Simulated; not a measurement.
Predict the output of the script below (the Python package of the program (0.2.0)).

Script `ip_c2h4bn.py`:
```python
import dft as az


def energy(molecule, charge=0, unpaired=0):
    calc = (
        molecule.calculation()
        .basis(gaussian="def2-SVPD")
        .functional("pbe")
    )
    if charge:
        calc = calc.charge(charge)
    if unpaired:
        calc = calc.spin("collinear", total=unpaired)
    return calc.run().report["free_energy_ev"]

GEOMETRY = """
B    -0.44990    1.03480   -0.20050
C     0.55690   -0.07660    0.04460
C    -0.03140   -1.29780    0.13070
N     0.52370   -0.59970    1.27720
H    -0.80940    1.34500   -1.33590
H    -0.90820    1.74510    0.68510
H     1.62610   -0.05330   -0.33960
H    -0.41580   -2.15460   -0.31760
"""


def main() -> None:
    c2h4bn = az.Crystal.molecule()
    for line in GEOMETRY.strip().splitlines():
        symbol, *xyz = line.split()
        c2h4bn = c2h4bn.atom(symbol, [float(v) for v in xyz])

    parent = energy(c2h4bn, 0, 0)
    cation = energy(c2h4bn, 1, 1)
    print(f"E(N)   = {parent:.5f} eV")
    print(f"E(N-1) = {cation:.5f} eV  (1 unpaired)")
    print(f"vertical ionisation energy {cation - parent:.3f} eV")
    anion = energy(c2h4bn, -1, 1)
    print(f"E(N+1) = {anion:.5f} eV  (1 unpaired)")
    print(f"vertical electron affinity {parent - anion:.3f} eV" + ("" if anion < parent else " (unbound in this basis)"))
    print(f"fundamental gap IP - EA = {cation + anion - 2 * parent:.3f} eV")


if __name__ == "__main__":
    main()
```

`python ip_c2h4bn.py` gives:
```text
E(N)   = -4291.29543 eV
E(N-1) = -4281.93164 eV  (1 unpaired)
vertical ionisation energy 9.364 eV
E(N+1) = -4292.11270 eV  (1 unpaired)
vertical electron affinity 0.817 eV
fundamental gap IP - EA = 8.547 eV
```

At this unrelaxed geometry removing an electron costs 9.36 eV and adding one releases 0.82 eV.

Notes:
- Total energies depend on the basis set; only differences at equal settings carry meaning.
- The geometry is a force-field or estimated start, not a minimum of this method, and the basis set is short of its limit. All parts are taken at fixed geometry, without zero-point energy. At an unrelaxed start these energies can be a whole eV from those at the minimum, and a small affinity can change sign.
- It ran for 10 s on 1 thread of Intel(R) Xeon(R) Processor @ 2.30GHz, on a shared host, peak memory 0.27 GiB.
